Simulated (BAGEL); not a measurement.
**GeSiH3ClO (SMILES [SiH3][O][Ge][Cl]), step by step**

Wanted: the energy (HF/cc-pVDZ), then a single-point energy (NEVPT2(2,2)/cc-pVDZ) of GeSiH3ClO. 

Program for the calculation: BAGEL 1.2.2.

2 further runs of the same task are left out: 2 set aside as unsound or not needed.

### Step 1. The structure to begin with

The species is GeSiH3ClO (7 atoms), meant as a singlet with charge 0. SMILES: `[SiH3][O][Ge][Cl]`. The Ge3–Cl4 distance was set to 2.983 Å, away from the relaxed value.

Bond lengths: Si1–O2 1.655 Å, O2–Ge3 1.768 Å, Si1–H5 1.484 Å, Si1–H6 1.484 Å, Si1–H7 1.484 Å. Angles: Si1–O2–Ge3 138.4°, O2–Si1–H5 107.2°, O2–Si1–H6 110.4°, O2–Si1–H7 110.5°, H5–Si1–H6 109.5°, H5–Si1–H7 109.5°, H6–Si1–H7 109.7°. A long bond or contact: Ge3–Cl4 2.983 Å.

### Step 2. The energy at HF/cc-pVDZ (density fitting with svp-jkfit) (run 1)

The input, input.json:

```json
{ "bagel" : [

{
  "title" : "molecule",
  "basis" : "cc-pvdz.json",
  "df_basis" : "svp-jkfit",
  "geometry" : [
    { "atom" : "Si", "xyz" : [  1.05506622,  0.44776494, -2.15317662 ] },
    { "atom" : "O", "xyz" : [  1.52768672, -2.62058337, -1.77447551 ] },
    { "atom" : "Ge", "xyz" : [  0.85135374, -4.99483528,  0.47562139 ] },
    { "atom" : "Cl", "xyz" : [ -1.87423037, -1.88046647,  4.30404022 ] },
    { "atom" : "H", "xyz" : [  2.21063375,  1.16812853, -4.60434038 ] },
    { "atom" : "H", "xyz" : [ -1.69127276,  1.01638353, -2.20816765 ] },
    { "atom" : "H", "xyz" : [  2.27639622,  1.89075980, -0.08090295 ] }
  ]
},
{ "title" : "hf" },
{ "title" : "print", "file" : "orbitals.molden", "orbitals" : true }

]}
```

The basis set cc-pVDZ is read from a file made from the Basis Set Exchange's data (not shown).

The run is started by

```sh
BAGEL_NUM_THREADS=1 BAGEL input.json > input.out
```

What it wrote:

```text
* using 1 threads per process

  ===============================================================
  ===============================================================

  *** Geometry ***

  { "atom" : "Si", "xyz" : [      1.055066,      0.447765,     -2.153177 ] },
  { "atom" : "O", "xyz" : [      1.527687,     -2.620583,     -1.774476 ] },
  { "atom" : "Ge", "xyz" : [      0.851354,     -4.994835,      0.475621 ] },
  { "atom" : "Cl", "xyz" : [     -1.874230,     -1.880466,      4.304040 ] },
  { "atom" : "H", "xyz" : [      2.210634,      1.168129,     -4.604340 ] },
  { "atom" : "H", "xyz" : [     -1.691273,      1.016384,     -2.208168 ] },
  { "atom" : "H", "xyz" : [      2.276396,      1.890760,     -0.080903 ] },

  Number of auxiliary basis functions:      653

  Since a DF basis is specified, we compute 2- and 3-index integrals:
    o Being stored without compression. Storage requirement is 0.044 GB

  Number of basis functions:       92
  Number of electrons      :       74

    * METHOD: MOLECULE                             1.13

  *** RHF ***

  === Nuclear Repulsion ===
   374.3610159757

      * DIIS with orbital gradients will be used.

  === RHF iteration (cc-pvdz.json) ===
      0      -2900.14344020          0.01455975           0.33
      1      -2900.26771548          0.01471251           0.32
      2      -2900.43294830          0.00133993           0.33
      3      -2900.43585484          0.00053099           0.33
      4      -2900.43640704          0.00014286           0.34
      5      -2900.43645909          0.00004737           0.34
      6      -2900.43646675          0.00001388           0.32
      7      -2900.43646740          0.00000420           0.35
      8      -2900.43646747          0.00000153           0.35
      9      -2900.43646747          0.00000052           0.35
     10      -2900.43646747          0.00000017           0.31
     11      -2900.43646747          0.00000007           0.29
     12      -2900.43646747          0.00000003           0.32
     13      -2900.43646747          0.00000001           0.35
    * SCF iteration converged.

    * Permanent dipole moment:
           (   -1.336142,     1.515765,     1.880659) a.u.

    * METHOD: HF                                   5.37

    * METHOD: PRINT                                0.05

  ===============================================================
```

It took 6.9 s on 1 thread of Intel Xeon Platinum 8259CL at 2.50GHz (Skylake/Cascade Lake), shared host; peak memory 0.2 GiB.

### Step 3. The energy at NEVPT2(2,2)/cc-pVDZ (density fitting with svp-jkfit) (run 2)

The input, calc.json:

```json
{ "bagel" : [

{
  "title" : "molecule",
  "basis" : "cc-pvdz.json",
  "df_basis" : "svp-jkfit",
  "geometry" : [
    { "atom" : "Si", "xyz" : [     1.05506622,     0.44776494,    -2.15317662 ] },
    { "atom" : "O", "xyz" : [     1.52768672,    -2.62058337,    -1.77447551 ] },
    { "atom" : "Ge", "xyz" : [     0.85135374,    -4.99483528,     0.47562139 ] },
    { "atom" : "Cl", "xyz" : [    -1.87423037,    -1.88046647,     4.30404022 ] },
    { "atom" : "H", "xyz" : [     2.21063375,     1.16812853,    -4.60434038 ] },
    { "atom" : "H", "xyz" : [    -1.69127276,     1.01638353,    -2.20816765 ] },
    { "atom" : "H", "xyz" : [     2.27639622,     1.89075980,    -0.08090295 ] }
  ]
},

{ "title" : "hf" },

{ "title" : "casscf", "nstate" : 1, "nact" : 2, "nclosed" : 36, "nspin" : 0, "active" : [37, 39], "maxiter" : 200, "natocc" : "true" },

{
  "title" : "nevpt2",
  "nstate" : 1,
  "nact" : 2,
  "nclosed" : 36,
  "nspin" : 0,
  "active" : [37, 39],
  "maxiter" : 200,
  "natocc" : "true",
  "ncore" : 20
},

{ "title" : "print", "file" : "orbitals.molden", "orbitals" : "true" }

]}
```

The basis set cc-pVDZ is read from a file made from the Basis Set Exchange's data (not shown).

The run is started by

```sh
BAGEL_NUM_THREADS=1 BAGEL calc.json > calc.out
```

What it wrote:

```text
* using 1 threads per process

  ===============================================================
  ===============================================================

  *** Geometry ***

  { "atom" : "Si", "xyz" : [      1.055066,      0.447765,     -2.153177 ] },
  { "atom" : "O", "xyz" : [      1.527687,     -2.620583,     -1.774476 ] },
  { "atom" : "Ge", "xyz" : [      0.851354,     -4.994835,      0.475621 ] },
  { "atom" : "Cl", "xyz" : [     -1.874230,     -1.880466,      4.304040 ] },
  { "atom" : "H", "xyz" : [      2.210634,      1.168129,     -4.604340 ] },
  { "atom" : "H", "xyz" : [     -1.691273,      1.016384,     -2.208168 ] },
  { "atom" : "H", "xyz" : [      2.276396,      1.890760,     -0.080903 ] },

  Number of auxiliary basis functions:      653

  Since a DF basis is specified, we compute 2- and 3-index integrals:
    o Being stored without compression. Storage requirement is 0.044 GB

  Number of basis functions:       92
  Number of electrons      :       74

    * METHOD: MOLECULE                             1.12

  *** RHF ***

  === Nuclear Repulsion ===
   374.3610159757

      * DIIS with orbital gradients will be used.

  === RHF iteration (cc-pvdz.json) ===
      0      -2900.14344020          0.01455975           0.38
      1      -2900.26771548          0.01471251           0.31
      2      -2900.43294830          0.00133993           0.31
      3      -2900.43585484          0.00053099           0.31
      4      -2900.43640704          0.00014286           0.31
      5      -2900.43645909          0.00004737           0.30
      6      -2900.43646675          0.00001388           0.31
      7      -2900.43646740          0.00000420           0.32
      8      -2900.43646747          0.00000153           0.32
      9      -2900.43646747          0.00000052           0.32
     10      -2900.43646747          0.00000017           0.33
     11      -2900.43646747          0.00000007           0.32
     12      -2900.43646747          0.00000003           0.31
     13      -2900.43646747          0.00000001           0.33
    * SCF iteration converged.

    * Permanent dipole moment:
           (   -1.336142,     1.515765,     1.880659) a.u.

    * METHOD: HF                                   5.28

  ---------------------------
      CASSCF calculation
  ---------------------------

    ==== Active orbitals : =====
         Orbital 37
         Orbital 39
    ============================

    * nstate   :      1
    * nclosed  :     36
    * nact     :      2
    * nvirt    :     54
  === CASSCF iteration (cc-pvdz.json) ===

    * Using the second-order algorithm

      0  0     -2900.44013244     9.54e-04      0.08

      1  0     -2900.44776646     6.56e-04      2.10

      2  0     -2900.44896088     3.97e-04      1.91

      3  0     -2900.44925497     3.05e-04      1.80

      4  0     -2900.44933976     2.09e-04      1.80

      5  0     -2900.44936492     1.22e-04      1.97

      6  0     -2900.44937263     6.83e-05      1.92

      7  0     -2900.44937496     3.75e-05      1.87

      8  0     -2900.44937565     2.05e-05      1.91

      9  0     -2900.44937586     1.11e-05      1.86

     10  0     -2900.44937592     6.04e-06      1.92

     11  0     -2900.44937594     3.28e-06      1.87

     12  0     -2900.44937594     1.78e-06      1.95

     13  0     -2900.44937594     9.64e-07      1.85

     14  0     -2900.44937594     5.23e-07      1.94

     15  0     -2900.44937594     2.83e-07      1.78

     16  0     -2900.44937594     1.54e-07      1.84

     17  0     -2900.44937594     8.33e-08      1.67

     18  0     -2900.44937594     4.52e-08      1.57

     19  0     -2900.44937594     2.45e-08      1.59

     20  0     -2900.44937594     1.33e-08      1.46

     21  0     -2900.44937594     7.18e-09      1.43

    * Second-order optimization converged. *

     guess   0:   closed 1.                   open ..

  === FCI iteration ===

      0  0     -2900.43424554     5.04e-02      0.00
      1  0     -2900.44815815     1.02e-02      0.00
      2  0 *   -2900.44937594     6.75e-16      0.00

     * ci vector, state   0, <S^2> = 0.0000
       2.     0.9885170782
       .2    -0.1511091864

    * METHOD: CASSCF                              38.81

    * freezing 20 orbitals

  === DF-NEVPT2 calculation ===

    * 3-index integral transformation done
    * assembly done

      NEVPT2 correlation energy:   -0.4941417566      0.44

          (+0)     -0.4032782206
          (+0)'    -0.0235935730
          (+1)     -0.0191411426
          (+1)'    -0.0000000000
          (+2)     -0.0016439560
          (-1)     -0.0412229025
          (-1)'     0.0000000000
          (-2)     -0.0052619619

      NEVPT2 total energy:       -2900.9435177003

    * METHOD: NEVPT2                               0.95

    * METHOD: PRINT                                0.04

  ===============================================================
```

Run time: 47 s. Hardware: 1 thread of Intel Xeon Platinum 8259CL at 2.50GHz (Skylake/Cascade Lake), shared host; peak memory 0.21 GiB.

### Step 4. Summary of results

| quantity | value |
| --- | --- |
| run 1, HF/cc-pVDZ: total energy | -2900.43647 Eh |
| run 1, HF/cc-pVDZ: dipole moment | 7.02 D |
| run 1, HF/cc-pVDZ: HOMO energy | -9.98 eV |
| run 1, HF/cc-pVDZ: LUMO energy | -0.72 eV |
| run 1, HF/cc-pVDZ: HOMO–LUMO gap | 9.26 eV |
| run 2, NEVPT2(2,2)/cc-pVDZ: total energy | -2900.94352 Eh |
